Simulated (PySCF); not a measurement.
# C₂H₄FI: NMR shieldings, spin-spin couplings, relativistic core levels, part 2 of 2

PySCF 2.14.0. Atoms count from 0. Earlier steps stand in the parts before.

### 8 NMR shieldings: PBE/pcJ-1 I:dyall-v2z, spin-free

The job: settings as JSON, then the geometry in Å.

```
{"job": {"kind": "hnmr", "xc": "PBE", "basis": {"default": "pcJ-1", "I": "dyall-v2z"}, "rel": "sf"}, "charge": 0, "multiplicity": 1}
F     -1.414223    -1.162073     0.328677
C     -0.796892     0.032769     0.056786
C      0.690725    -0.207575    -0.040424
I      1.728308     1.625056    -0.463256
H     -1.027403     0.747809     0.863951
H     -1.192769     0.433980    -0.890946
H      1.099434    -0.591044     0.903100
H      0.934552    -0.902688    -0.853800
```

Method: PBE/pcJ-1 I:dyall-v2z GIAO NMR shielding, spin-free X2C, Gaussian nuclei, gas phase.

Log:

```text
spin-free SCF
coarse grid: 33576 points
cycle   1  E = -7293.5965765186  dE = -1.024e-01  |g| = 5.233e-01  |ddm| = 2.351e+00
cycle   2  E = -7293.5160687732  dE =  8.051e-02  |g| = 8.648e-01  |ddm| = 1.094e+00
cycle   3  E = -7293.6306194777  dE = -1.146e-01  |g| = 1.301e-01  |ddm| = 7.967e-01
cycle   4  E = -7293.6332816767  dE = -2.662e-03  |g| = 6.050e-02  |ddm| = 1.863e-01
cycle   5  E = -7293.6337552509  dE = -4.736e-04  |g| = 8.102e-03  |ddm| = 5.489e-02
cycle   6  E = -7293.6337630008  dE = -7.750e-06  |g| = 2.673e-03  |ddm| = 7.898e-03
final grid: 69552 points
cycle   7  E = -7293.6347028927  dE = -3.217e-06  |g| = 7.675e-03  |ddm| = 5.622e-03
cycle   8  E = -7293.6346871932  dE =  1.570e-05  |g| = 9.073e-03  |ddm| = 1.118e-02
cycle   9  E = -7293.6347044251  dE = -1.723e-05  |g| = 3.682e-03  |ddm| = 1.113e-02
cycle  10  E = -7293.6347076540  dE = -3.229e-06  |g| = 1.334e-03  |ddm| = 4.627e-03
cycle  11  E = -7293.6347080921  dE = -4.381e-07  |g| = 6.286e-05  |ddm| = 1.297e-03
cycle  12  E = -7293.6347080932  dE = -1.111e-09  |g| = 1.642e-05  |ddm| = 8.537e-05
converged SCF energy = -7293.6347080932
check of the scalar solution
cycle   1  E = -7293.6347080932  dE = -7.294e+03  |FDS-SDF| = 1.642e-05
cycle   2  E = -7293.6347080932  dE =  4.184e-11  |FDS-SDF| = 3.169e-05
converged, E = -7293.6347080932

Field gradients (au) and densities at the nuclei (bohr^-3)
atom        Vxx        Vyy        Vzz        centre      nuclear mean
  0 F     -1.3875    -1.5788     2.9662        450.238        450.218
  1 C     -0.1826    -0.3148     0.4974        126.100        126.097
  2 C     -0.1458    -0.2149     0.3606        126.147        126.145
  3 I     -5.9381    -6.3143    12.2524     246112.418     238292.240
  4 H     -0.1237    -0.1421     0.2658          0.487          0.487
  5 H     -0.1237    -0.1421     0.2658          0.487          0.487
  6 H     -0.1364    -0.1445     0.2809          0.478          0.478
  7 H     -0.1364    -0.1446     0.2810          0.478          0.478
without picture change
  3 I                           13.3445                    538549.798

Core orbital energies (eV)
atom   shell        mean    spread
  3 I  1s       -32916.951   0.000
  3 I  2s        -5085.568   0.000
  3 I  3s        -1026.126   0.000
  3 I  4s         -179.645   0.000
  3 I  5s          -17.506   0.000
  3 I  2p        -4568.136   0.066
  3 I  3p         -858.005   0.174
  3 I  4p         -126.868   0.435
  3 I  3d         -604.441   0.153
  3 I  4d          -49.592   0.487

Shielding tensors (ppm)
atom      isotropic    diamagn.    paramagn.     s11        s22        s33       span
  0 F       360.28      471.68     -111.40     315.96     327.99     436.88     120.92
  1 C        91.98      241.44     -149.46      47.24      70.54     158.15     110.91
  2 C       153.11      248.54      -95.44     124.63     160.86     173.84      49.21
  3 I      3908.76     5558.76    -1650.00    3049.93    3077.77    5598.59    2548.66
  4 H        26.85       27.87       -1.02      21.10      28.39      31.04       9.94
  5 H        26.85       27.87       -1.02      21.11      28.39      31.03       9.92
  6 H        28.42       28.95       -0.53      20.98      27.21      37.07      16.09
  7 H        28.42       28.95       -0.53      20.98      27.21      37.08      16.10
```

It took 14 s on 1 thread of Arm Neoverse V2, shared host; peak memory 0.87 GiB.

### 9 Spin-spin couplings: PBE/pcJ-1 I:dyall-v2z, spin-free

The job, as its differences from that of step 8:

```diff
@@ -1,2 +1,2 @@
-{"job": {"kind": "hnmr", "xc": "PBE", "basis": {"default": "pcJ-1", "I": "dyall-v2z"}, "rel": "sf"}, "charge": 0, "multiplicity": 1}
+{"job": {"kind": "hj", "xc": "PBE", "basis": {"default": "pcJ-1", "I": "dyall-v2z"}, "rel": "sf", "atoms": [3]}, "charge": 0, "multiplicity": 1}
 F     -1.414223    -1.162073     0.328677
```

Level: PBE/pcJ-1 I:dyall-v2z indirect spin-spin coupling, X2C without spin-orbit coupling, Gaussian nuclei, gas phase.

Log:

```text
spin-free SCF
coarse grid: 33576 points
cycle   1  E = -7293.5965765186  dE = -1.024e-01  |g| = 5.233e-01  |ddm| = 2.351e+00
cycle   2  E = -7293.5160687732  dE =  8.051e-02  |g| = 8.648e-01  |ddm| = 1.094e+00
cycle   3  E = -7293.6306194777  dE = -1.146e-01  |g| = 1.301e-01  |ddm| = 7.967e-01
cycle   4  E = -7293.6332816767  dE = -2.662e-03  |g| = 6.050e-02  |ddm| = 1.863e-01
cycle   5  E = -7293.6337552509  dE = -4.736e-04  |g| = 8.102e-03  |ddm| = 5.489e-02
cycle   6  E = -7293.6337630008  dE = -7.750e-06  |g| = 2.673e-03  |ddm| = 7.898e-03
final grid: 69552 points
cycle   7  E = -7293.6347028927  dE = -3.217e-06  |g| = 7.675e-03  |ddm| = 5.622e-03
cycle   8  E = -7293.6346871932  dE =  1.570e-05  |g| = 9.073e-03  |ddm| = 1.118e-02
cycle   9  E = -7293.6347044251  dE = -1.723e-05  |g| = 3.682e-03  |ddm| = 1.113e-02
cycle  10  E = -7293.6347076540  dE = -3.229e-06  |g| = 1.334e-03  |ddm| = 4.627e-03
cycle  11  E = -7293.6347080921  dE = -4.381e-07  |g| = 6.286e-05  |ddm| = 1.297e-03
cycle  12  E = -7293.6347080932  dE = -1.111e-09  |g| = 1.642e-05  |ddm| = 8.537e-05
converged SCF energy = -7293.6347080932
two-component SCF
cycle   1  E = -7293.6347080943  dE = -7.294e+03  |FDS-SDF| = 1.642e-05
cycle   2  E = -7293.6347080942  dE =  1.255e-10  |FDS-SDF| = 3.169e-05
converged, E = -7293.6347080942

Indirect spin-spin couplings
  i        j     bonds      J/Hz   K/1e19 T2/J   anisotropy/Hz
  3 127I    0  19F    3     -162.10      -71.16       352.6
  3 127I    1  13C    2       -0.69       -1.14        70.8
  3 127I    2  13C    1     -104.52     -171.72        69.0
  3 127I    4   1H    3        2.35        0.97         7.6
  3 127I    5   1H    3        2.32        0.96         7.5
  3 127I    6   1H    2       27.31       11.29       -33.2
  3 127I    7   1H    2       27.35       11.30       -33.1
```

Wall time 23 s (1 thread of Arm Neoverse V2, shared host); peak memory 0.73 GiB.

### 10 NMR shieldings: PBE/pcJ-1 I:dyall-v2z (no two-electron spin-orbit screening), spin–orbit

The job, as its differences from that of step 9:

```diff
@@ -1,2 +1,2 @@
-{"job": {"kind": "hj", "xc": "PBE", "basis": {"default": "pcJ-1", "I": "dyall-v2z"}, "rel": "sf", "atoms": [3]}, "charge": 0, "multiplicity": 1}
+{"job": {"kind": "hnmr", "xc": "PBE", "basis": {"default": "pcJ-1", "I": "dyall-v2z"}, "rel": "so", "snso": false}, "charge": 0, "multiplicity": 1}
 F     -1.414223    -1.162073     0.328677
```

With the program's defaults for keys left out, this is: PBE/pcJ-1 I:dyall-v2z GIAO NMR shielding, X2C with spin-orbit coupling, one-electron part alone, Gaussian nuclei, gas phase.

Log:

```text
spin-free SCF
coarse grid: 33576 points
cycle   1  E = -7293.5965765186  dE = -1.024e-01  |g| = 5.233e-01  |ddm| = 2.351e+00
cycle   2  E = -7293.5160687732  dE =  8.051e-02  |g| = 8.648e-01  |ddm| = 1.094e+00
cycle   3  E = -7293.6306194777  dE = -1.146e-01  |g| = 1.301e-01  |ddm| = 7.967e-01
cycle   4  E = -7293.6332816767  dE = -2.662e-03  |g| = 6.050e-02  |ddm| = 1.863e-01
cycle   5  E = -7293.6337552509  dE = -4.736e-04  |g| = 8.102e-03  |ddm| = 5.489e-02
cycle   6  E = -7293.6337630008  dE = -7.750e-06  |g| = 2.673e-03  |ddm| = 7.898e-03
final grid: 69552 points
cycle   7  E = -7293.6347028927  dE = -3.217e-06  |g| = 7.675e-03  |ddm| = 5.622e-03
cycle   8  E = -7293.6346871932  dE =  1.570e-05  |g| = 9.073e-03  |ddm| = 1.118e-02
cycle   9  E = -7293.6347044251  dE = -1.723e-05  |g| = 3.682e-03  |ddm| = 1.113e-02
cycle  10  E = -7293.6347076540  dE = -3.229e-06  |g| = 1.334e-03  |ddm| = 4.627e-03
cycle  11  E = -7293.6347080921  dE = -4.381e-07  |g| = 6.286e-05  |ddm| = 1.297e-03
cycle  12  E = -7293.6347080932  dE = -1.111e-09  |g| = 1.642e-05  |ddm| = 8.537e-05
converged SCF energy = -7293.6347080932
two-component SCF
cycle   1  E = -7292.6232083162  dE = -7.293e+03  |FDS-SDF| = 1.266e+02
cycle   2  E = -7294.9801035582  dE = -2.357e+00  |FDS-SDF| = 8.922e-02
cycle   3  E = -7294.9800946277  dE =  8.931e-06  |FDS-SDF| = 2.124e-02
cycle   4  E = -7294.9800551066  dE =  3.952e-05  |FDS-SDF| = 1.726e-02
cycle   5  E = -7294.9801102696  dE = -5.516e-05  |FDS-SDF| = 7.678e-03
cycle   6  E = -7294.9801243843  dE = -1.411e-05  |FDS-SDF| = 7.746e-04
cycle   7  E = -7294.9801244411  dE = -5.680e-08  |FDS-SDF| = 1.764e-04
cycle   8  E = -7294.9801244457  dE = -4.606e-09  |FDS-SDF| = 5.018e-05
converged, E = -7294.9801244457

Field gradients (au) and densities at the nuclei (bohr^-3)
atom        Vxx        Vyy        Vzz        centre      nuclear mean
  0 F     -1.3883    -1.5768     2.9651        450.238        450.218
  1 C     -0.1833    -0.3139     0.4972        126.099        126.097
  2 C     -0.1418    -0.2107     0.3525        126.147        126.145
  3 I     -5.8783    -6.2512    12.1295     246316.782     238496.761
  4 H     -0.1237    -0.1422     0.2659          0.487          0.487
  5 H     -0.1237    -0.1422     0.2659          0.487          0.487
  6 H     -0.1366    -0.1446     0.2811          0.478          0.478
  7 H     -0.1366    -0.1446     0.2812          0.478          0.478
without picture change
  3 I                           13.1536                    538527.273

Core orbital energies (eV)
atom   shell        mean    spread
  3 I  1s       -32914.908   0.000
  3 I  2s        -5085.114   0.000
  3 I  3s        -1025.996   0.000
  3 I  4s         -179.606   0.000
  3 I  5s          -17.498   0.000
  3 I  2p1/2     -4778.444   0.000
  3 I  2p3/2     -4469.530   0.044
  3 I  3p1/2      -897.643   0.000
  3 I  3p3/2      -839.316   0.114
  3 I  4p1/2      -134.599   0.000
  3 I  4p3/2      -123.220   0.283
  3 I  3d3/2      -613.004   0.105
  3 I  3d5/2      -598.654   0.137
  3 I  4d3/2       -50.847   0.322
  3 I  4d5/2       -48.731   0.431

Shielding tensors (ppm)
atom      isotropic    diamagn.    paramagn.     s11        s22        s33       span
  0 F       364.32      468.56     -104.24     318.98     334.13     439.85     120.87
  1 C        92.70      240.43     -147.73      48.39      69.60     160.10     111.72
  2 C       182.14      247.92      -65.78     165.15     168.74     212.53      47.38
  3 I      5225.37     5086.85      138.52    4654.00    4667.55    6354.55    1700.55
  4 H        26.84       27.87       -1.04      20.69      28.62      31.20      10.51
  5 H        26.84       27.87       -1.03      20.70      28.62      31.19      10.49
  6 H        28.14       29.08       -0.94      19.93      27.40      37.09      17.16
  7 H        28.14       29.08       -0.94      19.92      27.40      37.09      17.17
```

Run time: 37 s. Hardware: 1 thread of Arm Neoverse V2, shared host; peak memory 1 GiB.

In short:

```tsv
quantity	value
energy from spin-orbit coupling	-1.3454 Eh
```

### 11 Shieldings side by side

```tsv
run	I3	C2	F0	C1	H7	H6	H4	time
step 3, PBE/pcJ-1 I:dyall-v2z, spin–orbit	5217.5	181.3	364.2	92.6	28.1	28.1	26.8	43 s
step 6, PBE/pcJ-1 I:dyall-v2z, non-relativistic	3946.3	156.9	359.2	92.0	28.5	28.5	26.9	10 s
step 8, PBE/pcJ-1 I:dyall-v2z, spin-free	3908.8	153.1	360.3	92.0	28.4	28.4	26.8	14 s
step 10, PBE/pcJ-1 I:dyall-v2z (no two-electron spin-orbit screening), spin–orbit (one-electron part alone)	5225.4	182.1	364.3	92.7	28.1	28.1	26.8	37 s
```

### 12 What came out

What follows sums up all 2 parts.

| quantity | value |
| --- | --- |
| point group | Cs |
| rotational constants (main isotopes) | 28.83, 1.26, 1.23 GHz |
| energy from spin-orbit coupling (step 3, PBE/pcJ-1 I:dyall-v2z, spin–orbit) | -1.2376 Eh |
| shieldings (step 3, PBE/pcJ-1 I:dyall-v2z, spin–orbit) | F0 364.2, C1 92.6, C2 181.3, I3 5217.5 ppm |
| energy from spin-orbit coupling (step 4, PBE/pcJ-1 I:dyall-v2z, spin–orbit) | -1.2376 Eh |
| largest reduced coupling (step 4, PBE/pcJ-1 I:dyall-v2z, spin–orbit) | I3–C2: J = -74.3 Hz, K = -122·10¹⁹ T²/J |
| I3 3d5/2 binding energy (step 5, PBE/pcJ-1 I:dyall-v2z, spin–orbit) | 622.6 eV, 3d3/2 634.3 eV |
| I3 4d5/2 binding energy (step 5, PBE/pcJ-1 I:dyall-v2z, spin–orbit) | 56.3 eV, 4d3/2 58.0 eV |
| energy from spin-orbit coupling (step 5, PBE/pcJ-1 I:dyall-v2z, spin–orbit) | -1.2376 Eh |
| shieldings (step 6, PBE/pcJ-1 I:dyall-v2z, non-relativistic) | F0 359.2, C1 92.0, C2 156.9, I3 3946.3 ppm |
| largest reduced coupling (step 7, PBE/pcJ-1 I:dyall-v2z, non-relativistic) | I3–C2: J = -70.0 Hz, K = -115·10¹⁹ T²/J |
| shieldings (step 8, PBE/pcJ-1 I:dyall-v2z, spin-free) | F0 360.3, C1 92.0, C2 153.1, I3 3908.8 ppm |
| largest reduced coupling (step 9, PBE/pcJ-1 I:dyall-v2z, spin-free) | I3–C2: J = -104.5 Hz, K = -172·10¹⁹ T²/J |
| energy from spin-orbit coupling (step 10, PBE/pcJ-1 I:dyall-v2z (no two-electron spin-orbit screening), spin–orbit (one-electron part alone)) | -1.3454 Eh |
| shieldings (step 10, PBE/pcJ-1 I:dyall-v2z (no two-electron spin-orbit screening), spin–orbit (one-electron part alone)) | F0 364.3, C1 92.7, C2 182.1, I3 5225.4 ppm |

**Reading.** The optimisation took 7 steps and gained 0.023 eV; among the close pairs (by a distance rule), C2–I3 changed most, from 2.187 to 2.148 Å. No frequency check was run at this level, so the end point may be a saddle. In step 3, I3 has the widest tensor, 1730 ppm. Couplings to heavy atoms from non-relativistic runs lack large relativistic terms. I3 moves most between the runs, by 1317 ppm; the labels say what changes from run to run.
